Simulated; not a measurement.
Consider vertical energies of changing the electron count of C₂H₂ClFGe, SMILES [F][Ge]1([Cl])[CH]=[CH]1 (unnamed code through its Python package).

`c2h2clfge.py`:
```python
# -*- coding: utf-8 -*-
"""Vertical ionisation energy of C2H2ClFGe."""

import logging
import sys

import dft as az

logging.basicConfig(stream=sys.stdout, format="%(levelname)s:%(name)s:%(message)s")
log = logging.getLogger("calc")
log.setLevel(logging.INFO)


def single_point(molecule, charge=0, unpaired=0):
    calc = (
        molecule.calculation()
        .basis(gaussian="cc-pVDZ")
        .functional("PBE0")
    )
    if charge:
        calc = calc.charge(charge)
    if unpaired:
        calc = calc.spin("collinear", total=unpaired)
    report = calc.run(threads=1, pin="off").report
    if report["published_state_doubts"]:
        print("  doubts:", report["published_state_doubts"])
    return report["free_energy_ev"]

mol = (
    az.Crystal.molecule()
    .atom("F", (-1.4889, -1.7259, -0.2661))
    .atom("Ge", (0.0127, -0.8945, -0.0644))
    .atom("Cl", (1.3491, -1.6847, 1.403))
    .atom("C", (-0.2457, 0.8432, 0.392))
    .atom("C", (0.3633, 0.6848, -0.8997))
    .atom("H", (-0.7455, 1.5196, 1.1318))
    .atom("H", (0.8163, 1.1895, -1.7424))
)

# delta-SCF style differences, no relaxation
parent = single_point(mol, 0, 0)
cation = single_point(mol, 1, 1)
log.info(f"E(N)   = {parent:.5f} eV")
log.info(f"E(N-1) = {cation:.5f} eV  (1 unpaired)")
log.info(f"vertical ionisation energy {cation - parent:.3f} eV")
```

What does it cost to change the electron count at this fixed geometry?

At this unrelaxed geometry removing an electron costs 9.65 eV.

The output:

```console
$ python c2h2clfge.py
INFO:calc:E(N)   = -73845.97208 eV
INFO:calc:E(N-1) = -73836.32442 eV  (1 unpaired)
INFO:calc:vertical ionisation energy 9.648 eV
```

Reading the output:
- Total energies depend on the basis set; only differences at equal settings carry meaning.
- The geometry is a force-field or estimated start, not a minimum of this method, and the basis set is short of its limit. All parts are taken at fixed geometry, without zero-point energy. At an unrelaxed start these energies can be a whole eV from those at the minimum, and a small affinity can change sign.
- Timing: 18 s on 1 thread of Arm Neoverse V2 (shared host), peak memory 0.37 GiB.
